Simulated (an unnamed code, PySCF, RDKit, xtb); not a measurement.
# C2H7CuSi: a search for the lowest isomer, part 3 of 3

Only the formula C2H7CuSi is given. Aim: find the structure of lowest free energy at 298.15 K, then its properties.

xtb, the unnamed code and PySCF; isolated molecules. Earlier steps stand in the parts before.

**17. The cation at the same geometry (PBE0/def2-TZVPD)**

input.yaml

```yaml
basis:
  gaussian:
    orbitals: def2-TZVPD
crystal:
  periodic: [false, false, false]
  atoms:
    - symbol: C
      position_ang: [-0.159885, 1.814156, -1.694431]
    - symbol: C
      position_ang: [1.394592, 0.816427, 0.626389]
    - symbol: Cu
      position_ang: [-0.964707, 3.497698, 1.483328]
    - symbol: Si
      position_ang: [0.255124, 2.231569, 0.102634]
    - symbol: H
      position_ang: [-0.885516, 2.510561, -2.138919]
    - symbol: H
      position_ang: [-0.562369, 0.787409, -1.766893]
    - symbol: H
      position_ang: [0.763202, 1.831694, -2.302764]
    - symbol: H
      position_ang: [1.881840, 0.996629, 1.595869]
    - symbol: H
      position_ang: [2.162247, 0.596062, -0.135113]
    - symbol: H
      position_ang: [0.775852, -0.096363, 0.725876]
    - symbol: H
      position_ang: [-2.139402, 3.805946, 2.428713]
total_charge: 1
magnetization:
  spin_polarized: true
  initial_magnetization: 1
hamiltonian:
  xc: {name: PBE0}
```

The run is started by

```sh
$ dft run input.yaml --threads 2 --pin off --max-ram 4350MiB --events-out events.jsonl --progress --plain --runs-dir runs
```

The program printed (excerpt; [...] marks lines left out):

```text
Warning: RAYON_NUM_THREADS=2 ignored (pool sized by the plan → 2); use --threads N
Functional definition: PBE0
  name "PBE0"
[...]
1549 factors; their error is unknown
[...]
mean field -54686.31369564 eV, -2009.6849606002 hartree, gradient 3.1e-5 eV, S^2 0.761618; 2 other end points of the search recorded, 0 dependent functions left out
reference -54686.31373775 eV, -2009.6849621476 hartree; 31, 30 occupied and 197, 198 virtual orbitals, 1549 factors
Total energy: -54686.31373775 eV, -2009.6849621476 hartree
```

Wall time 11 s (2 threads of Intel Xeon 6975P-C (Granite Rapids), shared host); peak memory 0.88 GiB.

Difference from the parent: 7.98 eV.

**18. The anion at the same geometry (PBE0/def2-TZVPD)**

input.yaml

```yaml
crystal:
  periodic: [false, false, false]
  atoms:
    - {symbol: C, position_ang: [-0.159885, 1.814156, -1.694431]}
    - {symbol: C, position_ang: [1.394592, 0.816427, 0.626389]}
    - {symbol: Cu, position_ang: [-0.964707, 3.497698, 1.483328]}
    - {symbol: Si, position_ang: [0.255124, 2.231569, 0.102634]}
    - {symbol: H, position_ang: [-0.885516, 2.510561, -2.138919]}
    - {symbol: H, position_ang: [-0.562369, 0.787409, -1.766893]}
    - {symbol: H, position_ang: [0.763202, 1.831694, -2.302764]}
    - {symbol: H, position_ang: [1.881840, 0.996629, 1.595869]}
    - {symbol: H, position_ang: [2.162247, 0.596062, -0.135113]}
    - {symbol: H, position_ang: [0.775852, -0.096363, 0.725876]}
    - {symbol: H, position_ang: [-2.139402, 3.805946, 2.428713]}
basis:
  gaussian: {orbitals: def2-TZVPD}
total_charge: -1
magnetization: {spin_polarized: true, initial_magnetization: 1}
hamiltonian: {xc: {name: PBE0}}
scf: {lower_state_search: off}
```

The run is started by

```sh
$ dft run input.yaml --threads 2 --pin off --max-ram 4350MiB --events-out events.jsonl --progress --plain --runs-dir runs
```

The program printed (excerpt; [...] marks lines left out):

```text
Warning: RAYON_NUM_THREADS=2 ignored (pool sized by the plan → 2); use --threads N
Functional definition: PBE0
  name "PBE0"
[...]
1549 factors; their error is unknown
[...]
mean field -54695.54198150 eV, -2010.0240938502 hartree, gradient 2.1e-6 eV, S^2 0.759680; 0 other end points of the search recorded, 0 dependent functions left out
reference -54695.54202927 eV, -2010.0240956058 hartree; 32, 31 occupied and 196, 197 virtual orbitals, 1549 factors
Total energy: -54695.54202927 eV, -2010.0240956058 hartree
Checks for a lower state left out: stability, starts, cluster_reference, orbital_swaps, neighbouring_geometries, increment
```

Run time: 5.4 s. Hardware: 2 threads of Intel Xeon 6975P-C (Granite Rapids), shared host; peak memory 0.79 GiB.

Parent less the species with the added electron: 1.25 eV.

**19. The triplet at the same geometry (PBE0/def2-TZVPD)**

Edit input.yaml of step 18 so:

```diff
@@ -16,5 +16,3 @@
   gaussian: {orbitals: def2-TZVPD}
-total_charge: -1
-magnetization: {spin_polarized: true, initial_magnetization: 1}
+magnetization: {spin_polarized: true, initial_magnetization: 2}
 hamiltonian: {xc: {name: PBE0}}
-scf: {lower_state_search: off}
```

The run is started by

```sh
$ dft run input.yaml --threads 2 --pin off --max-ram 4350MiB --events-out events.jsonl --progress --plain --runs-dir runs
```

The program printed (excerpt; [...] marks lines left out):

```text
Warning: RAYON_NUM_THREADS=2 ignored (pool sized by the plan → 2); use --threads N
Functional definition: PBE0
  name "PBE0"
[...]
1549 factors; their error is unknown
[...]
mean field -54692.61937153 eV, -2009.9166899149 hartree, gradient 2.2e-5 eV, S^2 2.013237; 6 other end points of the search recorded, 0 dependent functions left out
reference -54692.61941825 eV, -2009.9166916319 hartree; 32, 30 occupied and 196, 198 virtual orbitals, 1549 factors
Total energy: -54692.61941825 eV, -2009.9166916319 hartree
```

It took 14 s on 2 threads of Intel Xeon 6975P-C (Granite Rapids), shared host; peak memory 0.88 GiB.

It lies 1.67 eV above the singlet.

**20. Summary of results**

This closing draws on all 3 parts.

| quantity | value |
| --- | --- |
| lowest structure found | [CH3][Si]([CH3])[CuH] ‡, singlet, C1 |
| next finalist | [CH3][SiH][Cu][CH3] ‡, singlet, 4.7 kcal/mol higher in G |
| share at equilibrium, among the finalists | 100.0 % |
| funnel | 33 starts, 25 minima at GFN2-xTB, 8 screening runs, 3 relaxed, 3 ranked |
| harmonic wavenumbers, lowest and highest (B3LYP-D3(BJ)/def2-SVP) | 40 and 3138 cm⁻¹ |
| rotational constants, same geometry | 0.2152, 0.06012, 0.04835 cm⁻¹ |
| dipole moment (PBE0/def2-TZVPD) | 5.55 D |
| HOMO energy (PBE0/def2-TZVPD) | -6.10 eV |
| LUMO energy (PBE0/def2-TZVPD) | -2.84 eV |
| HOMO–LUMO gap (PBE0/def2-TZVPD) | 3.26 eV |
| lowest excitation (TD-CAM-B3LYP/def2-SVPD) | 2.58 eV (f = 0.059) |
| lowest triplet excitation, same level, Tamm-Dancoff | 1.75 eV |
| vertical ionisation energy | 7.98 eV |
| vertical electron affinity | 1.25 eV |
| vertical triplet less singlet | +1.67 eV |

The lowest structure found is `[CH3][Si]([CH3])[CuH]` ‡. The margin of 4.7 kcal/mol over the next finalist is beyond the usual error of the last level; it says nothing of structures that weren't ranked. HF/STO-3G, r2SCAN-D4/def2-SVP, B3LYP-D3(BJ)/def2-SVP, HF/def2-SVP and MP2/def2-SVP already put its bonding pattern lowest among the structures in one piece; GFN2-xTB favours the singlet [CH3][CH2][SiH][CuH] ‡. A large T1 diagnostic among the finalists warns that one reference determinant may not suffice. It concerns: the winner; the finalist [CH3][SiH][Cu][CH3] ‡ (singlet); the finalist [CH3][CH2][SiH][CuH] ‡ (singlet). The search is not exhaustive (a finite list of starts, one conformer a finalist), so a lower isomer can't be ruled out. Patterns outside the rules of the enumeration were met only by chance.

‡ marks the bonded skeleton alone, with all bonds drawn single: no Lewis structure was assigned that passes a check against the bond lengths.
